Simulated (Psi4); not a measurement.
**WCl4O (SMILES O=[W](Cl)(Cl)(Cl)Cl): BHLYP/def2-SVP (core potential)**

What is the vertical ionisation energy of WCl4O at BHLYP/def2-SVP (core potential)? 

Program for the calculation: Psi4 1.11.

## 1. Starting point

WCl4O: 6 atoms, total charge 0, spin state singlet. As SMILES, `O=[W](Cl)(Cl)(Cl)Cl`. The shape is that of a PBE0-D4/def2-TZVP optimisation.

Bond lengths: O1–W2 1.668 Å, W2–Cl3 2.287 Å, W2–Cl4 2.287 Å, W2–Cl5 2.287 Å, W2–Cl6 2.287 Å. Angles: O1–W2–Cl3 104.0°, O1–W2–Cl4 103.9°, O1–W2–Cl5 103.9°, O1–W2–Cl6 103.9°, Cl3–W2–Cl4 152.1°, Cl3–W2–Cl5 86.7°, Cl3–W2–Cl6 86.7°, Cl4–W2–Cl5 86.7°, Cl4–W2–Cl6 86.7°, Cl5–W2–Cl6 152.1°.

## 2. Energy and forces at BHLYP/def2-SVP (core potential)

File job.json:

```json
{
 "schema_name": "qcschema_input",
 "schema_version": 1,
 "molecule": {
  "schema_name": "qcschema_molecule",
  "schema_version": 2,
  "symbols": ["O", "W", "Cl", "Cl", "Cl", "Cl"],
  "geometry": [-0.01899175, -3.301635, 0.35245282, -0.00096376, -0.16831791, 0.0179713, 3.61935465, 1.07321326, 2.02633443, -3.6093958, 0.66234901, -2.21160318, 2.13384095, 0.47139218, -3.68543837, -2.12386319, 1.26301735, 3.50028301],
  "molecular_charge": 0,
  "molecular_multiplicity": 1,
  "fix_symmetry": "c1"
 },
 "driver": "gradient",
 "model": {
  "method": "bhhlyp",
  "basis": "def2-SVP"
 },
 "keywords": {
  "puream": true,
  "e_convergence": 1e-09,
  "d_convergence": 1e-08,
  "scf_type": "pk",
  "dft_radial_points": 99,
  "dft_spherical_points": 590,
  "scf_properties": ["DIPOLE", "MAYER_INDICES", "WIBERG_LOWDIN_INDICES"]
 }
}
```

The run is started by

```bash
$ psi4 --qcschema job.json -n 1 --memory 2200MB
```

stdout:

```text
[...]
    !!!  WARNING: ECP capability is in beta. Please check occupations closely.  !!!
[...]
  Running in c1 symmetry.
[...]
  Nuclear repulsion =  611.276188651592065
[...]
  Multiplicity = 1
[...]
  Nalpha       = 45
  Nbeta        = 45
[...]
    Number of basis functions: 118
[...]
   @RKS iter   1: -1981.86694137849940   -9.43307e-02   9.66844e-03 ADIIS/DIIS
[...]
   @RKS iter  15: -1982.50845158761240    9.09495e-13   4.68336e-09 DIIS
[...]
    Orbital Energies [Eh]
    ---------------------
    Doubly Occupied:
       1A   -102.798409     2A   -102.798394     3A   -102.798382
       4A   -102.798374     5A    -19.792452     6A     -9.913746
       7A     -9.913738     8A     -9.913731     9A     -9.913730
      10A     -7.568802    11A     -7.568780    12A     -7.568772
      13A     -7.568767    14A     -7.565099    15A     -7.565088
      16A     -7.565081    17A     -7.565077    18A     -7.565072
      19A     -7.565068    20A     -7.565064    21A     -7.565060
      22A     -3.355391    23A     -1.954245    24A     -1.930943
      25A     -1.930942    26A     -1.116063    27A     -0.976505
      28A     -0.951782    29A     -0.945696    30A     -0.945687
      31A     -0.558491    32A     -0.550668    33A     -0.550666
      34A     -0.530501    35A     -0.526143    36A     -0.506432
[...]
  @RKS Final Energy: -1982.50845158761240
   => Energetics <=
    Nuclear Repulsion Energy =            611.2761886515920651
    One-Electron Energy =               -3975.0930477065248851
    Two-Electron Energy =                1447.6815833344883231
    DFT Exchange-Correlation Energy =     -66.3731758671675607
    Empirical Dispersion Energy =           0.0000000000000000
    VV10 Nonlocal Energy =                  0.0000000000000000
    Total Energy =                      -1982.5084515876123987
[...]
 Multipole Moments:
 ------------------------------------------------------------------------------------
     Multipole            Electronic (a.u.)      Nuclear  (a.u.)        Total (a.u.)
 ------------------------------------------------------------------------------------
 L = 1.  Multiply by 2.5417464519 to convert [e a0] to [Debye]
 Dipole X            :         -0.1146379            0.1162615            0.0016237
 Dipole Y            :        -19.9934839           20.2699372            0.2764533
 Dipole Z            :          2.1344481           -2.1639560           -0.0295078
 Magnitude           :                                                    0.2780284
[...]
  -Total Gradient:
     Atom            X                  Y                   Z
    ------   -----------------  -----------------  -----------------
       1       -0.000084444866    -0.014611725828     0.001558815405
       2        0.000130052175     0.022027418807    -0.002349730333
       3       -0.005189832348    -0.002147717971    -0.002839095620
       4        0.005165411460    -0.001558828595     0.003233597265
       5       -0.003060632528    -0.001286820478     0.005344054408
       6        0.003039463825    -0.002419942809    -0.004947896933
[...]
```

The result, in JSON:

```text
{
 "driver": "gradient",
 "model": {
  "method": "bhhlyp",
  "basis": "def2-SVP"
 },
 "success": true,
 "return_result": [-8.444486615461259e-05, -0.014611725828098665, 0.0015588154052570483, 0.000130052175072857, 0.022027418807111537, -0.0023497303334609615, -0.005189832348099374, -0.0021477179707331193, -0.002839095619665881, 0.005165411460081967, -0.0015588285947492654, 0.0032335972650552186, -0.003060632528456425, -0.001286820478184696, 0.00534405440843258, 0.0030394638245351477, -0.002419942809079801, -0.004947896932777085],
 "properties": {
  "calcinfo_nbasis": 118,
  "calcinfo_nmo": 118,
  "calcinfo_nalpha": 45,
  "calcinfo_nbeta": 45,
  "calcinfo_natom": 6,
  "nuclear_repulsion_energy": 611.2761886515921,
  "return_energy": -1982.5084515876124,
  "return_gradient": [-8.444486615461259e-05, -0.014611725828098665, 0.0015588154052570483, 0.000130052175072857, 0.022027418807111537, -0.0023497303334609615, -0.005189832348099374, -0.0021477179707331193, -0.002839095619665881, 0.005165411460081967, -0.0015588285947492654, 0.0032335972650552186, -0.003060632528456425, -0.001286820478184696, 0.00534405440843258, 0.0030394638245351477, -0.002419942809079801, -0.004947896932777085],
  "scf_one_electron_energy": -3975.093047706525,
  "scf_two_electron_energy": 1447.6815833344883,
  "scf_xc_energy": -66.37317586716756,
  "scf_dipole_moment": [0.0016236713403614544, 0.27645331565367215, -0.02950783013994851],
  "scf_total_energy": -1982.5084515876124,
  "scf_total_gradient": [-8.444486615461259e-05, -0.014611725828098665, 0.0015588154052570483, 0.000130052175072857, 0.022027418807111537, -0.0023497303334609615, -0.005189832348099374, -0.0021477179707331193, -0.002839095619665881, 0.005165411460081967, -0.0015588285947492654, 0.0032335972650552186, -0.003060632528456425, -0.001286820478184696, 0.00534405440843258, 0.0030394638245351477, -0.002419942809079801, -0.004947896932777085],
  "scf_iterations": 15
 }
}
```

It took 49 s on 1 thread of Intel Xeon Platinum 8259CL at 2.50GHz (Skylake/Cascade Lake), shared host; peak memory 0.69 GiB.

## 3. The doublet cation, same level

File job.py:

```python
import psi4

psi4.set_memory('2200 MB')
psi4.set_num_threads(1)
psi4.set_output_file('run.log', False)

molecule = psi4.geometry("""
1 2
O
W 1 1.667528
Cl 2 2.287223 1 103.95069
Cl 2 2.287233 1 103.94986 3 -179.9998
Cl 2 2.287237 1 103.94195 4 -89.99998
Cl 2 2.287241 1 103.94264 5 179.99978
symmetry c1
no_reorient
no_com
""")

psi4.set_options({
    'reference': 'uks',
    'puream': True,
    'e_convergence': 1e-09,
    'd_convergence': 1e-08,
    'scf_type': 'pk',
    'dft_radial_points': 99,
    'dft_spherical_points': 590,
    'maxiter': 100,
})

result, w = psi4.gradient('bhhlyp/def2-SVP', return_wfn=True)
print('gradient / Eh bohr^-1')
print(result.np.round(6))
print(f'energy = {w.energy():.10f} Eh')
for k, v in sorted(psi4.core.scalar_variables().items()):
    print(f'{k:45s} {v:18.10f}')
```

The run is started by

```bash
$ python job.py
```

run.log, cut to the lines that bear on the results:

```text
[...]
    !!!  WARNING: ECP capability is in beta. Please check occupations closely.  !!!
[...]
  Running in c1 symmetry.
[...]
  Nuclear repulsion =  611.276170207687755
[...]
  Multiplicity = 2
[...]
  Nalpha       = 45
  Nbeta        = 44
[...]
    Number of basis functions: 118
[...]
   @UKS iter   1: -1981.39836336321764    1.84398e-01   1.00865e-02 ADIIS/DIIS
[...]
   @UKS iter  30: -1982.09292282730780   -2.66027e-11   5.30134e-09 DIIS
[...]
   @S^2 Observed:                7.739951128E-01
[...]
  @UKS Final Energy: -1982.09292282730780
   => Energetics <=
    Nuclear Repulsion Energy =            611.2761702076877555
    One-Electron Energy =               -3955.8488392836898129
    Two-Electron Energy =                1428.6399639775133892
    DFT Exchange-Correlation Energy =     -66.1602177288191626
    Empirical Dispersion Energy =           0.0000000000000000
    VV10 Nonlocal Energy =                  0.0000000000000000
    Total Energy =                      -1982.0929228273078024
[...]
 Multipole Moments:
 ------------------------------------------------------------------------------------
     Multipole            Electronic (a.u.)      Nuclear  (a.u.)        Total (a.u.)
 ------------------------------------------------------------------------------------
 L = 1.  Multiply by 2.5417464519 to convert [e a0] to [Debye]
 Dipole X            :         -0.0002466           -0.0000730           -0.0003196
 Dipole Y            :         -0.0000758            0.0003834            0.0003076
 Dipole Z            :        -19.6942695           20.3854505            0.6911811
 Magnitude           :                                                    0.6911812
[...]
  -Total Gradient:
     Atom            X                  Y                   Z
    ------   -----------------  -----------------  -----------------
       1        0.000001511619    -0.000000098035    -0.033224755266
       2       -0.000023484381     0.000019914429     0.045578133796
       3        0.000005681258     0.002035658384    -0.003082788747
       4        0.000004014678    -0.002045421163    -0.003087566449
       5       -0.002035717823    -0.000004141271    -0.003088074961
       6        0.002048000410    -0.000005918129    -0.003092412724
[...]
```

Standard output:

```text
gradient / Eh bohr^-1
[[ 2.0000e-06 -0.0000e+00 -3.3225e-02]
 [-2.3000e-05  2.0000e-05  4.5578e-02]
 [ 6.0000e-06  2.0360e-03 -3.0830e-03]
 [ 4.0000e-06 -2.0450e-03 -3.0880e-03]
 [-2.0360e-03 -4.0000e-06 -3.0880e-03]
 [ 2.0480e-03 -6.0000e-06 -3.0920e-03]]
energy = -1982.0929228273 Eh
CURRENT ENERGY                                  -1982.0929228273
CURRENT REFERENCE ENERGY                        -1982.0929228273
DD SOLVATION ENERGY                                 0.0000000000
DFT FUNCTIONAL TOTAL ENERGY                     -1982.0929228273
DFT TOTAL ENERGY                                -1982.0929228273
DFT VV10 ENERGY                                     0.0000000000
DFT XC ENERGY                                     -66.1602177288
GRID ELECTRONS ALPHA                               45.0000006378
GRID ELECTRONS BETA                                44.0000006987
GRID ELECTRONS TOTAL                               89.0000013365
NUCLEAR REPULSION ENERGY                          611.2761702077
ONE-ELECTRON ENERGY                             -3955.8488392837
PCM POLARIZATION ENERGY                             0.0000000000
PE ENERGY                                           0.0000000000
SCF ITERATION ENERGY                            -1982.0929228273
SCF ITERATIONS                                     30.0000000000
SCF TOTAL ENERGY                                -1982.0929228273
TWO-ELECTRON ENERGY                              1428.6399639775
XC GRID RADIAL POINTS                              99.0000000000
XC GRID SPHERICAL POINTS                          590.0000000000
XC GRID TOTAL POINTS                           332843.0000000000
```

Run time: 95 s. Hardware: 1 thread of Intel Xeon Platinum 8259CL at 2.50GHz (Skylake/Cascade Lake), shared host; peak memory 0.68 GiB.

## 4. Results

Level: BHLYP/def2-SVP (core potential).

| quantity | value |
| --- | --- |
| singlet WCl4O: total energy | -1982.50845 Eh |
| singlet WCl4O: dipole moment | 0.71 D |
| singlet WCl4O: HOMO energy | -10.16 eV |
| singlet WCl4O: LUMO energy | -4.26 eV |
| singlet WCl4O: HOMO–LUMO gap | 5.90 eV |
| singlet WCl4O: largest force on an atom | 1.139 eV/Å |
| doublet cation: total energy | -1982.09292 Eh |
| doublet cation: HOMO energy (highest over α and β) | -15.40 eV |
| doublet cation: LUMO energy (lowest over α and β) | -12.45 eV |
| doublet cation: ⟨S²⟩ | 0.774 |
| doublet cation: largest force on an atom | 2.344 eV/Å |
| vertical ionisation energy (to the doublet cation) | 11.307 eV |

Removing an electron at fixed nuclei costs 11.31 eV (1091 kJ/mol). The largest force (singlet WCl4O) is 1.14 eV/Å: the shape isn't a stationary point for this species at this level. −ε(HOMO) before ionisation, 10.16 eV, is 1.15 eV below this ionisation energy.
